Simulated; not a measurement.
# RbNi: one candidate of a structure search

Where does this trial cell of RbNi go when cell and atoms are let free?

Computed with an electronic-structure code (DFT PBE, scalar-relativistic, plane waves, PAW, unless a step's input says otherwise).

### 1 The structure to begin with

The structure is cubic, space group F-43m (No. 216). The conventional cell has a = 6.253 Å, b = 6.253 Å, c = 6.253 Å, α = 90.00°, β = 90.00°, γ = 90.00°. Rb (site symmetry -43m) has 4 Ni at 2.71 Å as nearest neighbours. Ni (site symmetry -43m) has 4 Rb at 2.71 Å as nearest neighbours.

Coordinates:

```cif
data_structure
_symmetry_space_group_name_H-M 'F-43m'
_symmetry_Int_Tables_number 216
_cell_length_a 6.2534
_cell_length_b 6.2534
_cell_length_c 6.2534
_cell_angle_alpha 90.000
_cell_angle_beta 90.000
_cell_angle_gamma 90.000
_cell_volume 244.54
loop_
_atom_site_label
_atom_site_type_symbol
_atom_site_symmetry_multiplicity
_atom_site_Wyckoff_symbol
_atom_site_fract_x
_atom_site_fract_y
_atom_site_fract_z
_atom_site_occupancy
Rb1 Rb 4 a 0.00000 0.00000 0.00000 1
Ni1 Ni 4 c 0.25000 0.25000 0.25000 1
```

Recipe of the guess: species swapped into a database cell of AlAs (F-43m, No. 216), with Rb on the Al sites and Ni on the As sites. Lengths come from tabulated atomic sizes and are only a guess.

### 2 The guess as it stands, on a coarse mesh

input.yaml reads:

```yaml
crystal:
  lattice:
    - [0.0, 3.12670909, 3.12670909]
    - [3.12670909, 0.0, 3.12670909]
    - [3.12670909, 3.12670909, 0.0]
  atoms:
    - { symbol: Rb, position: [0.0, 0.0, 0.0] }
    - { symbol: Ni, position: [0.75, 0.75, 0.75], spin: 2.0 }
basis:
  ecutwfc: 420
kpoints:
  mp_grid: { grid: [6, 6, 6] }
hamiltonian:
  xc: pbe
scf:
  occupations: { method: gaussian, width: 0.1 }
  lower_state_search: "off"
output:
  forces: true
  stress: true
  eigenvalues: true
  populations: true
magnetization:
  spin_polarized: true
```

Command:

```bash
$ dft run input.yaml --threads 1 --pin off --max-ram 2048MiB --backend cpu --events-out ev --progress --plain --runs-dir out
```

Log, shortened:

```text
Warning: RAYON_NUM_THREADS=1 ignored (pool sized by the plan → 1); use --threads N
[...]
Pseudopotentials: kind: paw
Pseudopotential: Rb, paw, valence charge 9, recommended cutoff 420 eV (normal), Rb.paw
Pseudopotential: Ni, paw, valence charge 18, recommended cutoff 420 eV (normal), Ni.paw
Functional definition: PBE
[...]
Crystal: 2 atoms, lattice volume = 61.135 Å³
Basis set: ecut = 420 eV, 1243 PW (Γ), exchange–correlation on 60×60×60 points (8 copies of the dense FFT grid, shifted against one another)
Bands: 19, of which v1, the nominal top of the filled ones, is band 14 counted from 1 (13 counted from 0)
Symmetry: 24 space group operations
Space group: F-43m (ITA 216), of the structure as read, at distance tolerance 3.9e-5 Å
Magnetic group: BNS 216.74 (UNI 1576), of the structure as read, at distance tolerance 3.9e-5 Å
k-points: 16 of 216 (time reversal used)
[...]
Starting moments: Σ|m| = 2 μB on 1 of 2 sites
[...]
SCF iter   1: F=—  HF=-9103.320926 eV  |F-HF|=—  |Δ(HF+E_count)|=         —  Δρ=1.62e-1 (↑4.48e-2 ↓1.62e-1)  dr2=6.83e0  dr2_m=5.93e0  M=0.301 μB ∫|m|=0.349 μB  β_m=0.30  ethr=3.10e-3  ⟨swp⟩=6.0  Hψ=3272  notcnv=0
[...]
spin=Collinear: Kerker preconditioning applied to the charge; magnetization (m = ρ↑ − ρ↓) channel mixes plain (no charge-response kernel on spin).
[...]
spin-set hold released at iteration 3 (the charge has settled, or the pull on large starting moments outlasts its swing): the magnetisation degrees of freedom join the quasi-Newton model from the next iteration; the mixer history was flushed
[...]
SCF iter  17: F=-9103.381305 eV  HF=-9103.381305 eV  |F-HF|=3.99e-9  |Δ(HF+E_count)|=   1.64e-9  Δρ=2.30e-6 (↑8.29e-7 ↓2.30e-6)  dr2=4.38e-9  dr2_m=3.10e-10  M=0.304 μB ∫|m|=0.368 μB  ethr=1.40e-10  ⟨swp⟩=2.0  Hψ=1466  notcnv=0
[...]
SCF converged after 17 iterations
Magnetization: 0.3042 μB (13.6521 up, 13.3479 down)
Absolute magnetization: 0.3679 μB (∫|ρ↑−ρ↓|, with the PAW one-centre terms)
Spin contamination: 0.0046 ħ² per cell (⟨S²⟩ above its minimum at these occupations)
Per-site moments (μB) at R_I (Å): [(0.0012976825717427576, 1.1169714196507863), (0.3268003893931763, 1.1169714196507863)]
Free energy (F): -9103.381305 eV
[...]
E sigma→0 (E₀):  -9103.367186 eV
Entropy (-TS):   -0.028237 eV (-14.119 meV/atom)
Fermi energy:    6.019365 eV
[...]
--- Forces (eV/Å), atoms counted from 1 ---
  atom   1  Rb     0.00000000    -0.00000000     0.00000000
  atom   2  Ni    -0.00000000     0.00000000    -0.00000000
[...]
--- Stress (GPa, compression-positive) ---
        4.969269      -0.000000      -0.000000
        0.000000       4.969269       0.000000
       -0.000000       0.000000       4.969269
  P = ⅓ Tr σ = 4.9693 GPa (49.693 kbar)
--- Band table (eV; the first three rows and the last of 32) ---
  k-point 0 ↑: bands = ["-95.6429", "-56.1123", "-56.1123", "-56.1123", "-21.1716", "-5.2805", "-5.2805", "-5.2805", "3.2766", "5.3913", "5.3913", "5.6477", "5.6477", "5.6477", "9.7537", "9.7537", "9.7537", "13.4491", "13.4491"]
[...]
--- Löwdin populations: 2 sites ---
  site symbol       q [e]    m [muB]
     0     Rb      8.5111    -0.0068
     1     Ni     18.1205     0.3377
  spilling = 0.013642 (of n_electrons = 27.000000)
```

It took 8.2 s on 1 thread of Arm Neoverse V1, shared host; peak memory 0.32 GiB.

By site:

| atom | moment in the atom's sphere (μB) | Löwdin electrons |
| --- | --- | --- |
| Rb1 | 0.00 | 8.51 |
| Ni2 | 0.33 | 18.12 |

The Löwdin counts miss 0.37 of the 27 electrons, which the atomic orbitals do not span, so they are no charges.

The probe gives pressure 5.0 GPa, largest force 0.00 eV/Å, gap on this mesh none (metal). A cheap, loose relaxation comes first.

### 3 Coarse relaxation

Changes to input.yaml since step 2:

```diff
@@ -24 +24,6 @@
   spin_polarized: true
+relax:
+  adjacent_minimum: "off"
+  f_tol: 0.04
+  max_steps: 70
+  cell: { stress_tol: 0.4 }
```

Command:

```bash
$ dft run input.yaml --threads 1 --pin off --max-ram 2048MiB --backend cpu --events-out ev --progress --plain --runs-dir out
```

Log:

```text
Warning: RAYON_NUM_THREADS=1 ignored (pool sized by the plan → 1); use --threads N
Engine: dft, aarch64-unknown-linux-gnu
[... 4 set-up lines as earlier in the session ...]
  parameter kappa = 0.804
  parameter beta = 0.06672455060314922
  exchange = pbe_x(kappa = kappa, mu = beta*pi^2/3)
  correlation = pbe_c(beta = beta)
Crystal: 2 atoms, lattice volume = 61.135 Å³
Basis set: ecut = 420 eV, 1243 PW (Γ), exchange–correlation on 60×60×60 points (8 copies of the dense FFT grid, shifted against one another)
Bands: 19, of which v1, the nominal top of the filled ones, is band 14 counted from 1 (13 counted from 0)
[... 2 set-up lines as earlier in the session ...]
Magnetic group: BNS 216.74 (UNI 1576), of the structure as read, at distance tolerance 3.9e-5 Å
k-points: 16 of 216 (time reversal used)
Non-local potential: Rb, projectors of the file, l = 0: 3, l = 1: 2, l = 2: 2
Non-local potential: Ni, projectors of the file, l = 0: 3, l = 1: 2, l = 2: 3, l = 3: 1
PAW form: soft (Blöchl's): semilocal exchange-correlation on the pseudo side does not see the compensation charge
PAW one-centre angular grid: Rb, 110 points (default); XC on 64 Gauss nodes
PAW one-centre angular grid: Ni, 590 points (default); XC on 64 Gauss nodes
Initial density: superposition of atomic densities (chi_scale 0.1, normalization cell, long waves kept (reshape's long-wave potential 0.00 eV rms))
Starting moments: Σ|m| = 2 μB on 1 of 2 sites
Initial wavefunctions: pseudopotential atomic-orbital guess
Functional: x = pbe(κ = 0.804, μ = 0.2195149727645171), c = pbe(β = 0.06672455060314922)
SCF iter   1: F=—  HF=-9103.320926 eV  |F-HF|=—  |Δ(HF+E_count)|=         —  Δρ=1.62e-1 (↑4.48e-2 ↓1.62e-1)  dr2=6.83e0  dr2_m=5.93e0  M=0.301 μB ∫|m|=0.349 μB  β_m=0.30  ethr=3.10e-3  ⟨swp⟩=6.0  Hψ=3272  notcnv=0
preconditioner: auto → Kerker (q_TF=auto, 2.381 Å⁻¹)  [metal: Δε(μ)=0.086 eV  Ē_g=9.507 eV  σ=0.100 eV  W_gap=0.45  n_scr=14 (ndim 8)  ℏωp=19.6 eV  f_vac=0.000  D(μ)=0.84/eV (n_scr^D=0)]
spin=Collinear: Kerker preconditioning applied to the charge; magnetization (m = ρ↑ − ρ↓) channel mixes plain (no charge-response kernel on spin).
SCF iter   2: F=—  HF=-9103.534465 eV  |F-HF|=—  |Δ(HF+E_count)|=   2.14e-1  Δρ=9.88e-2 (↑9.88e-2 ↓2.34e-2)  dr2=5.17e0  dr2_m=9.67e-1  M=1.002 μB ∫|m|=1.490 μB  β_m=0.30  ethr=3.10e-3  ⟨swp⟩=3.0  Hψ=1529  notcnv=0  defer=31
SCF iter   3: F=—  HF=-9102.997476 eV  |F-HF|=—  |Δ(HF+E_count)|=   5.37e-1  Δρ=9.03e-2 (↑6.27e-2 ↓9.03e-2)  dr2=5.66e-1  dr2_m=3.27e0  M=0.600 μB ∫|m|=0.829 μB  β_m=0.30  ethr=3.10e-3  ⟨swp⟩=2.0  Hψ=1097  notcnv=0  defer=31
Mixer restart at iter 3: flushing history
spin-set hold released at iteration 3 (the charge has settled, or the pull on large starting moments outlasts its swing): the magnetisation degrees of freedom join the quasi-Newton model from the next iteration; the mixer history was flushed
SCF iter   4: F=—  HF=-9103.161744 eV  |F-HF|=—  |Δ(HF+E_count)|=   1.64e-1  Δρ=5.33e-2 (↑5.33e-2 ↓4.82e-2)  dr2=8.02e-2  dr2_m=1.43e0  M=0.723 μB ∫|m|=0.907 μB  β_m=0.55  ethr=2.10e-3  ⟨swp⟩=2.2  Hψ=1010  notcnv=0  defer=31
SCF iter   5: F=—  HF=-9104.203641 eV  |F-HF|=—  |Δ(HF+E_count)|=    1.04e0  Δρ=1.18e-1 (↑1.86e-2 ↓1.18e-1)  dr2=7.61e0  dr2_m=1.49e0  M=0.158 μB ∫|m|=0.188 μB  β_m=0.26  ethr=2.97e-4  ⟨swp⟩=2.9  Hψ=1346  notcnv=0  defer=32  recentre
SCF iter   6: F=—  HF=-9103.344402 eV  |F-HF|=—  |Δ(HF+E_count)|=   8.59e-1  Δρ=3.39e-2 (↑2.22e-2 ↓3.39e-2)  dr2=1.34e-1  dr2_m=4.39e-1  M=0.311 μB ∫|m|=0.520 μB  β_m=0.37  ethr=2.97e-4  ⟨swp⟩=3.0  Hψ=1552  notcnv=0  defer=32
SCF iter   7: F=—  HF=-9103.374309 eV  |F-HF|=—  |Δ(HF+E_count)|=   2.99e-2  Δρ=3.90e-3 (↑3.90e-3 ↓3.76e-3)  dr2=1.42e-2  dr2_m=4.43e-4  M=0.305 μB ∫|m|=0.400 μB  β_m=0.69  ethr=2.97e-4  ⟨swp⟩=1.9  Hψ=914  notcnv=0  defer=32
SCF iter   8: F=—  HF=-9103.379855 eV  |F-HF|=—  |Δ(HF+E_count)|=   5.55e-3  Δρ=2.08e-3 (↑2.08e-3 ↓1.83e-3)  dr2=4.63e-3  dr2_m=1.71e-4  M=0.305 μB ∫|m|=0.382 μB  β_m=0.84  ethr=5.25e-5  ⟨swp⟩=2.0  Hψ=852  notcnv=0  defer=32
SCF iter   9: F=—  HF=-9103.381051 eV  |F-HF|=—  |Δ(HF+E_count)|=   1.20e-3  Δρ=1.20e-3 (↑4.21e-4 ↓1.20e-3)  dr2=5.30e-4  dr2_m=3.17e-4  M=0.304 μB ∫|m|=0.366 μB  β_m=0.92  ethr=1.71e-5  ⟨swp⟩=2.2  Hψ=757  notcnv=0  defer=32
SCF iter  10: F=—  HF=-9103.381356 eV  |F-HF|=—  |Δ(HF+E_count)|=   3.06e-4  Δρ=1.33e-3 (↑6.07e-4 ↓1.33e-3)  dr2=1.95e-3  dr2_m=7.54e-5  M=0.304 μB ∫|m|=0.364 μB  β_m=0.96  ethr=1.96e-6  ⟨swp⟩=2.0  Hψ=758  notcnv=0  defer=32
SCF iter  11: F=—  HF=-9103.381273 eV  |F-HF|=—  |Δ(HF+E_count)|=   8.30e-5  Δρ=3.06e-4 (↑2.32e-4 ↓3.06e-4)  dr2=1.09e-5  dr2_m=3.79e-5  M=0.305 μB ∫|m|=0.369 μB  β_m=0.79  ethr=1.96e-6  ⟨swp⟩=2.0  Hψ=757  notcnv=0  defer=32
SCF iter  12: F=—  HF=-9103.381299 eV  |F-HF|=—  |Δ(HF+E_count)|=   2.59e-5  Δρ=1.64e-4 (↑1.64e-4 ↓7.11e-5)  dr2=1.24e-5  dr2_m=6.36e-6  M=0.304 μB ∫|m|=0.369 μB  β_m=0.89  ethr=4.02e-8  ⟨swp⟩=2.0  Hψ=856  notcnv=0  defer=32
SCF iter  13: F=—  HF=-9103.381305 eV  |F-HF|=—  |Δ(HF+E_count)|=   5.67e-6  Δρ=2.31e-5 (↑2.31e-5 ↓2.13e-5)  dr2=1.26e-6  dr2_m=4.05e-8  M=0.304 μB ∫|m|=0.368 μB  β_m=0.95  ethr=4.02e-8  ⟨swp⟩=1.8  Hψ=630  notcnv=0  defer=32
SCF iter  14: F=—  HF=-9103.381305 eV  |F-HF|=—  |Δ(HF+E_count)|=   3.85e-7  Δρ=7.66e-6 (↑6.88e-6 ↓7.66e-6)  dr2=1.38e-7  dr2_m=4.29e-10  M=0.304 μB ∫|m|=0.368 μB  β_m=0.97  ethr=4.67e-9  ⟨swp⟩=2.1  Hψ=668  notcnv=0  defer=32
SCF iter  15: F=—  HF=-9103.381305 eV  |F-HF|=—  |Δ(HF+E_count)|=   5.03e-8  Δρ=1.63e-5 (↑5.80e-6 ↓1.63e-5)  dr2=2.20e-7  dr2_m=1.56e-8  M=0.304 μB ∫|m|=0.368 μB  β_m=0.92  ethr=3.70e-10  ⟨swp⟩=9.9  Hψ=2692  notcnv=0
iter 16 did not close the SCF: its close was put off for a magnetic moment that had not settled (scf_convergence_deferred on its scf_iter line)
SCF iter  16: F=-9103.381305 eV  HF=-9103.381305 eV  |F-HF|=3.16e-8  |Δ(HF+E_count)|=   1.15e-8  Δρ=7.36e-6 (↑1.57e-6 ↓7.36e-6)  dr2=3.82e-8  dr2_m=4.86e-9  M=0.304 μB ∫|m|=0.368 μB  β_m=0.96  ethr=3.70e-10  ⟨swp⟩=2.2  Hψ=1847  notcnv=0
SCF iter  17: F=-9103.381305 eV  HF=-9103.381305 eV  |F-HF|=4.07e-9  |Δ(HF+E_count)|=   1.66e-9  Δρ=2.32e-6 (↑8.39e-7 ↓2.32e-6)  dr2=4.47e-9  dr2_m=3.15e-10  M=0.304 μB ∫|m|=0.368 μB  ethr=1.41e-10  ⟨swp⟩=2.0  Hψ=1466  notcnv=0
SCF 1 converged in 17 iterations: F = -9103.381305 eV  dr2 = 4.47e-9
relax step   1: F+E_penalty+E_count = -9103.38130515 eV  Δ(F+E_penalty+E_count) = +0.000e0 eV  max|allowed force component| = 4.163e-16 eV/Å  Δτ_max = 0.0000 Å  P = +4.969 GPa  Ω = 61.135 Å³  (17 SCF iters, dr2 threshold 1.00e-7 eV, accepted)
[... from here on, the SCF cycles and remarks between the steps are left out ...]
relax step   2: F+E_penalty+E_count = -9103.63845109 eV  Δ(F+E_penalty+E_count) = -2.571e-1 eV  max|allowed force component| = 1.665e-16 eV/Å  Δτ_max = 0.0000 Å  P = +4.459 GPa  Ω = 70.519 Å³  energy of the carried Pulay correction = -7.157e-4 eV  (14 SCF iters, dr2 threshold 2.00e-7 eV, accepted)
relax step   3: F+E_penalty+E_count = -9103.88391836 eV  Δ(F+E_penalty+E_count) = -2.455e-1 eV  max|allowed force component| = 1.249e-16 eV/Å  Δτ_max = 0.0000 Å  P = +3.133 GPa  Ω = 80.818 Å³  energy of the carried Pulay correction = -1.393e-3 eV  (13 SCF iters, dr2 threshold 2.00e-7 eV, accepted)
relax step   4: F+E_penalty+E_count = -9104.02170320 eV  Δ(F+E_penalty+E_count) = -1.378e-1 eV  max|allowed force component| = 6.939e-17 eV/Å  Δτ_max = 0.0000 Å  P = +0.627 GPa  Ω = 92.073 Å³  energy of the carried Pulay correction = -2.032e-3 eV  (12 SCF iters, dr2 threshold 2.00e-7 eV, accepted)
relax step   5: F+E_penalty+E_count = -9104.02476186 eV  Δ(F+E_penalty+E_count) = -3.059e-3 eV  max|allowed force component| = 1.018e-16 eV/Å  Δτ_max = 0.0000 Å  P = -0.334 GPa  Ω = 95.396 Å³  energy of the carried Pulay correction = -2.203e-3 eV  (11 SCF iters, dr2 threshold 2.00e-7 eV, accepted)
relax step   6: F+E_penalty+E_count = -9104.15460802 eV  Δ(F+E_penalty+E_count) = -1.298e-1 eV  max|allowed force component| = 1.087e-16 eV/Å  Δτ_max = 0.0000 Å  P = +2.075 GPa  Ω = 95.396 Å³  stress off target by 2.07e0 GPa  SCF on the basis re-selected at this cell (its energy is not comparable with the rows above)  (10 SCF iters)
relax step   7: F+E_penalty+E_count = -9104.23115163 eV  Δ(F+E_penalty+E_count) = -7.654e-2 eV  max|allowed force component| = 9.714e-17 eV/Å  Δτ_max = 0.0000 Å  P = +1.388 GPa  Ω = 102.577 Å³  energy of the carried Pulay correction = -5.674e-4 eV  (7 SCF iters, dr2 threshold 2.00e-7 eV, accepted)
relax step   8: F+E_penalty+E_count = -9104.30268197 eV  Δ(F+E_penalty+E_count) = -7.153e-2 eV  max|allowed force component| = 5.782e-17 eV/Å  Δτ_max = 0.0000 Å  P = +0.434 GPa  Ω = 115.726 Å³  energy of the carried Pulay correction = -1.779e-3 eV  (7 SCF iters, dr2 threshold 2.00e-7 eV, accepted)
relax step   9: F+E_penalty+E_count = -9104.31130596 eV  Δ(F+E_penalty+E_count) = -8.624e-3 eV  max|allowed force component| = 6.476e-17 eV/Å  Δτ_max = 0.0000 Å  P = -0.052 GPa  Ω = 123.493 Å³  energy of the carried Pulay correction = -2.392e-3 eV  (7 SCF iters, dr2 threshold 2.00e-7 eV, accepted)
relax step  10: F+E_penalty+E_count = -9104.32062006 eV  Δ(F+E_penalty+E_count) = -9.314e-3 eV  max|allowed force component| = 8.558e-17 eV/Å  Δτ_max = 0.0000 Å  P = +0.154 GPa  Ω = 123.493 Å³  stress off target by 1.54e-1 GPa  SCF on the basis re-selected at this cell (its energy is not comparable with the rows above)  (10 SCF iters)
basis re-selected at this cell: Δ(F+E_penalty+E_count) = -9.314e-3 eV, ΔP = +0.205 GPa vs the last step (what re-selecting the basis moved, of the pressure what is left beyond the Pulay correction that the steps carried, after the strain that the cell walked since its last selection, with what the two solves' SCF thresholds leave and, on support functions, any second-order correction that the steps lacked; it is no measure of the basis error at this ecutwfc). The dense FFT grid was sized anew with the basis: this SCF ran on 40×40×40 points, the steps before it on 36×36×36, so part of this shift can come from that change (see relax.cell in the input reference). This SCF's stress stands 1.54e-1 GPa from its target on what of the cell is left free (relax.cell.stress_tol is 4.00e-1 GPa) and its largest allowed force component is 8.56e-17 eV/Å (relax.f_tol is 4.00e-2 eV/Å): within both
SCF converged after 10 iterations
an eigenvalue changed by more than its tolerance at an iteration that met the thresholds in force, so the SCF went on 1 time: the last check found none over its tolerance
Magnetization: 1.0000 μB (14.0000 up, 13.0000 down)
Absolute magnetization: 1.0826 μB (∫|ρ↑−ρ↓|, with the PAW one-centre terms)
Spin contamination: 0.0079 ħ² per cell (⟨S²⟩ above its minimum at these occupations)
Per-site moments (μB) at R_I (Å): [(-0.004132488807489766, 1.4119708520135112), (1.03479122277304, 1.4119708520135112)]
Free energy (F): -9104.320620 eV
Harris-Foulkes:  -9104.320620 eV  (|F-HF|=2.73e-11)
Internal energy: -9104.247339 eV  (E = F + TS)
E sigma→0 (E₀):  -9104.283979 eV
Entropy (-TS):   -0.073281 eV (-36.641 meV/atom)
Fermi energy:    1.489782 eV
--- Per-component energies (eV) ---
  E_band       = -671.761442
  E_kinetic    = 473.046853
  E_local      = -6858.055369  (includes V_loc(G=0)·N_el)
  E_nonlocal   = 820.354068
  E_hartree    = 2855.591855
  E_xc         = -210.453818
  E_vxc        = -239.372970  (∫ρ·V_xc dr)
  E_paw        = -4256.854835  (= ΣΔE_a)
  E_vpaw       = -578.917918  (= ΣTr[D̂ρ^β])
  E_aug_tail   = 0.000506  (compensation charges beyond the density's cutoff)
  E_ewald      = -1927.876598
  E_smearing   = -0.073281  (= −TS)
  E_closure    = 0.000000  (closes the sum)
  Σ components = -9104.320620   (vs F -9104.320620, Δ=0.00e0)
--- Forces (eV/Å), atoms counted from 1 ---
  atom   1  Rb     0.00000000    -0.00000000    -0.00000000
  atom   2  Ni     0.00000000     0.00000000     0.00000000
  max |Σ_I F_I| component: 6.94e-17 eV/Å
--- Stress (GPa, compression-positive) ---
        0.153590       0.000000       0.000000
        0.000000       0.153590       0.000000
        0.000000       0.000000       0.153590
  P = ⅓ Tr σ = 0.1536 GPa (1.536 kbar)
--- Band table (eV; the first three rows and the last of 32) ---
  k-point 0 ↑: bands = ["-101.0885", "-61.5068", "-61.5068", "-61.5068", "-26.0539", "-10.1475", "-10.1475", "-10.1475", "-0.5502", "0.2712", "0.2712", "0.2712", "0.6140", "0.6140", "4.6934", "4.6934", "4.6934", "6.1928", "7.2176"]
  k-point 1 ↑: bands = ["-101.0885", "-61.5068", "-61.5068", "-61.5068", "-26.0537", "-10.1576", "-10.1489", "-10.1489", "-0.3640", "0.2661", "0.2706", "0.2706", "0.6156", "0.6156", "3.9923", "4.7473", "4.7473", "6.9467", "6.9790"]
  k-point 2 ↑: bands = ["-101.0885", "-61.5068", "-61.5068", "-61.5068", "-26.0532", "-10.1777", "-10.1515", "-10.1515", "0.0654", "0.2701", "0.2701", "0.2862", "0.6183", "0.6183", "3.1051", "4.8040", "4.8040", "6.9053", "6.9909"]
  k-point 15 ↓: bands = ["-99.9593", "-60.4009", "-60.4009", "-60.4009", "-26.0548", "-10.1854", "-10.1709", "-10.1653", "0.9425", "1.1176", "1.1749", "1.3990", "1.4529", "1.4818", "3.0823", "4.0382", "4.2947", "5.7209", "7.2518"]
--- Relaxed structure (8 steps of the walk, 8 accepted, 2 SCFs on fresh bases) ---
  F+E_penalty+E_count = -9104.32062006 eV   max|allowed force component| = 8.558e-17 eV/Å   (the final SCF, on the basis selected at the relaxed cell)
  cell:  # Å, volume = 123.4933 Å³
    - [-7.026424998553238e-33, 3.9524933405959075, 3.9524933405959075]
    - [3.9524933405959075, 1.445752881915015e-32, 3.9524933405959075]
    - [3.9524933405959075, 3.9524933405959075, 1.2584978877122474e-32]
  atoms:
    - { symbol: Rb, position: [-5.769498630404119e-33, 2.8539512798084435e-33, 1.9094781944042113e-33] }
    - { symbol: Ni, position: [0.75, 0.75, 0.75] }
--- Löwdin populations: 2 sites ---
  site symbol       q [e]    m [muB]
     0     Rb      8.4682    -0.0165
     1     Ni     18.3821     1.0460
  spilling = 0.005546 (of n_electrons = 27.000000)
```

Run time: 71 s. Hardware: 1 thread of Arm Neoverse V1, shared host; peak memory 0.43 GiB.

Relaxation path:

| step | energy from step 1 (eV/cell) | largest force component (eV/Å) | pressure (GPa) | volume (Å³) |
| --- | --- | --- | --- | --- |
| 1 | 0.0000 | 0.0000 | 4.97 | 61.14 |
| 2 | -0.2571 | 0.0000 | 4.46 | 70.52 |
| 3 | -0.5026 | 0.0000 | 3.13 | 80.82 |
| 4 | -0.6404 | 0.0000 | 0.63 | 92.07 |
| 5 | -0.6435 | 0.0000 | -0.33 | 95.40 |
| 6 | -0.7733 | 0.0000 | 2.07 | 95.40 |
| 7 | -0.8498 | 0.0000 | 1.39 | 102.58 |
| 8 | -0.9214 | 0.0000 | 0.43 | 115.73 |
| 9 | -0.9300 | 0.0000 | -0.05 | 123.49 |
| 10 | -0.9393 | 0.0000 | 0.15 | 123.49 |

Step 1 is the start. Steps 6, 10 each repeat the geometry before them on a plane-wave basis chosen anew, so the energy can jump there without any move.

Lengths and angles in the start's conventional setting:

|  | before | after | change |
| --- | --- | --- | --- |
| a (Å) | 6.253 | 7.905 | +26.4 % |
| b (Å) | 6.253 | 7.905 | +26.4 % |
| c (Å) | 6.253 | 7.905 | +26.4 % |
| volume (Å³/atom) | 30.57 | 61.75 | +102.0 % |
| shortest distance (Å) | 2.708 | 3.423 | +26.4 % |
| space group (0.01 Å) | F-43m | F-43m | same |

The run keeps the 24 symmetry operations of the start, so it could not have lowered the symmetry.

Per atom:

| atom | moment in the atom's sphere (μB) | Löwdin electrons |
| --- | --- | --- |
| Rb1 | 0.00 | 8.47 |
| Ni2 | 1.03 | 18.38 |

The Löwdin counts miss 0.15 of the 27 electrons, which the atomic orbitals do not span, so they are no charges.

(Continued in part 2 of 2.)
